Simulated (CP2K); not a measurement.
# SnO (tin(ii) oxide): PM3

What is the vertical electron affinity of SnO (tin(ii) oxide) at PM3? 

The calculation is run with CP2K 2026.2.

6 further runs of the same task are left out: 3 that didn't finish, 3 set aside as unsound or not needed.

## (1) The molecule

The species is SnO (2 atoms), meant as a singlet with charge 0. SMILES: `[O]=[Sn]`. The shape is that of a PBE0-D4/def2-TZVP optimisation.

Bond lengths: O1–Sn2 1.818 Å.

## (2) The energy at PM3

gas.inp reads:

```
&GLOBAL
  PROJECT gas
  RUN_TYPE ENERGY
  PRINT_LEVEL MEDIUM
&END

&FORCE_EVAL
  METHOD QUICKSTEP
  &DFT
    &QS
      METHOD PM3
      EPS_DEFAULT 1.0E-10
      &SE
        &COULOMB
          CUTOFF [angstrom] 50
          RC_RANGE [angstrom] 0
        &END
        &EXCHANGE
          CUTOFF [angstrom] 50
          RC_RANGE [angstrom] 0
        &END
      &END
    &END
    &POISSON
      PERIODIC NONE
      POISSON_SOLVER ANALYTIC
    &END
    &SCF
      SCF_GUESS ATOMIC
      EPS_SCF 1.0E-07
      MAX_SCF 30
      &OT
        MINIMIZER DIIS
        PRECONDITIONER FULL_ALL
      &END
      &OUTER_SCF
        EPS_SCF 1.0E-07
        MAX_SCF 5
      &END
    &END
    &PRINT
      &MOMENTS
        PERIODIC F
        REFERENCE COM
        MAX_MOMENT 1
      &END
      &MO_CUBES
        NLUMO 1
        NHOMO -1
        WRITE_CUBE F
      &END
      &HIRSHFELD OFF
      &END
    &END
  &END
  &SUBSYS
    &CELL
      ABC 16 16 17.8
      PERIODIC NONE
    &END
    &COORD
      O      0.000000     0.000000    -0.007080
      Sn     0.000000     0.000000     1.810660
    &END
    &TOPOLOGY
      &CENTER_COORDINATES
      &END
    &END
  &END
&END
```

Command:

```bash
$ OMP_NUM_THREADS=1 cp2k.psmp gas.inp > gas.out
```

Output:

```text
CP2K| version string:                                       CP2K version 2026.2
[...]
 GLOBAL| Method name                                                        CP2K
[...]
 GLOBAL| Run type                                                         ENERGY
[...]
                             - Atoms:                                          2
[...]
                             - Spherical basis functions:                      8
[...]
 Number of electrons:                                                         10
[...]
     1 OT DIIS     0.15E+00    0.0     0.40187728       -12.9096522020 -1.29E+01
[...]
    23 OT DIIS     0.15E+00    0.0     0.00000006       -13.7343391666 -1.72E-13
  *** SCF run converged in    23 steps ***
  Core-core repulsion energy [eV]:                            165.65083290579798
  Core Hamiltonian energy [eV]:                              -624.41856045934298
  Two-electron integral energy [eV]:                          170.07470495186718
  Electronic energy [eV]:                                    -539.38120798340935
  Total energy [eV]:                                         -373.73037507761143
  Atomic reference energy [eV]:                               373.94359605778999
  Heat of formation [kcal/mol]:                                 4.91699300174401
[...]
 SE_DIPOLE| Moment [Debye]          0.00000026      -0.00000069      -2.85417576
 SE_DIPOLE| Derivative [a.u.]       0.00000000       0.00000000       0.00000000
 *** WARNING in qs_scf_post_se.F:140 :: Printing of MO cube files not ***
 *** implemented for Semi-Empirical method.                           ***
 ENERGY| Total FORCE_EVAL ( QS ) energy [hartree]            -13.734339166567784
[...]
```

Wall time 0.32 s (1 thread of Arm Neoverse V2, shared host).

## (3) The doublet anion at the same level

job.inp reads:

```
&GLOBAL
   PROJECT job
   RUN_TYPE ENERGY
   PRINT_LEVEL MEDIUM
&END
&FORCE_EVAL
   METHOD QUICKSTEP
   &DFT
      CHARGE -1
      MULTIPLICITY 2
      LSD T
      ! Quickstep
      &QS
         METHOD PM3
         EPS_DEFAULT 1.0E-10
         &SE
            &COULOMB
               CUTOFF [angstrom] 50
               RC_RANGE [angstrom] 0
            &END
            &EXCHANGE
               CUTOFF [angstrom] 50
               RC_RANGE [angstrom] 0
            &END
         &END
      &END
      &POISSON
         PERIODIC NONE
         POISSON_SOLVER ANALYTIC
      &END
      &SCF
         SCF_GUESS ATOMIC
         EPS_SCF 1.0E-07
         MAX_SCF 30
         &OT ON
            MINIMIZER DIIS
            PRECONDITIONER FULL_ALL
         &END
         &OUTER_SCF
            EPS_SCF 1.0E-07
            MAX_SCF 5
         &END
      &END
      &PRINT
         &MOMENTS
            PERIODIC F
            REFERENCE COM
            MAX_MOMENT 1
         &END
         &MO_CUBES
            NLUMO 1
            NHOMO -1
            WRITE_CUBE F
         &END
         &HIRSHFELD OFF
         &END
      &END
   &END
   ! structure
   &SUBSYS
      ! vacuum box
      &CELL
         ABC [angstrom] 16 16 17.8
         PERIODIC NONE
      &END
      &COORD
         O      0.000000     0.000000    -0.007080
         Sn     0.000000     0.000000     1.810660
      &END
      &TOPOLOGY
         &CENTER_COORDINATES
         &END
      &END
   &END
&END
```

Command:

```bash
$ OMP_NUM_THREADS=1 cp2k.psmp -i job.inp > job.out 2>&1
```

Output:

```text
CP2K| version string:                                       CP2K version 2026.2
[...]
 GLOBAL| Method name                                                        CP2K
[...]
 GLOBAL| Run type                                                         ENERGY
[...]
                             - Atoms:                                          2
[...]
                             - Spherical basis functions:                      8
[...]
 Number of electrons:                                                          6
[...]
     1 OT DIIS     0.15E+00    0.0     0.18833016       -12.9779029019 -1.30E+01
[...]
     7 OT DIIS     0.15E+00    0.0     0.00000009       -13.7866854207 -5.98E-12
  *** SCF run converged in     7 steps ***
  Core-core repulsion energy [eV]:                            165.65083290579798
  Core Hamiltonian energy [eV]:                              -643.80267035617385
  Two-electron integral energy [eV]:                          205.99409671878755
  Electronic energy [eV]:                                    -540.80562199678013
  Total energy [eV]:                                         -375.15478909098215
  Atomic reference energy [eV]:                               373.94359605778999
  Heat of formation [kcal/mol]:                               -27.93077708854075
[...]
 SE_DIPOLE| Moment [Debye]          0.00000415      -0.00000136      -0.55998268
 SE_DIPOLE| Derivative [a.u.]       0.00000000       0.00000000       0.00000000
 *** WARNING in qs_scf_post_se.F:140 :: Printing of MO cube files not ***
 *** implemented for Semi-Empirical method.                           ***
 ENERGY| Total FORCE_EVAL ( QS ) energy [hartree]            -13.786685420653185
[...]
```

It took 0.56 s on 1 thread of Arm Neoverse V2, shared host.

## (4) Summary of results

At PM3:

| quantity | value |
| --- | --- |
| singlet SnO: total energy | -13.73434 Eh |
| singlet SnO: dipole moment | 2.85 D |
| singlet SnO: heat of formation | 4.9 kcal/mol |
| doublet anion: total energy | -13.78669 Eh |
| doublet anion: heat of formation | -27.9 kcal/mol |
| vertical electron affinity (to the doublet anion) | 1.424 eV |

What this shows: At fixed nuclei the extra electron is bound by 1.42 eV (33 kcal/mol). A minimal valence basis can't be trusted even for the sign of an electron affinity.
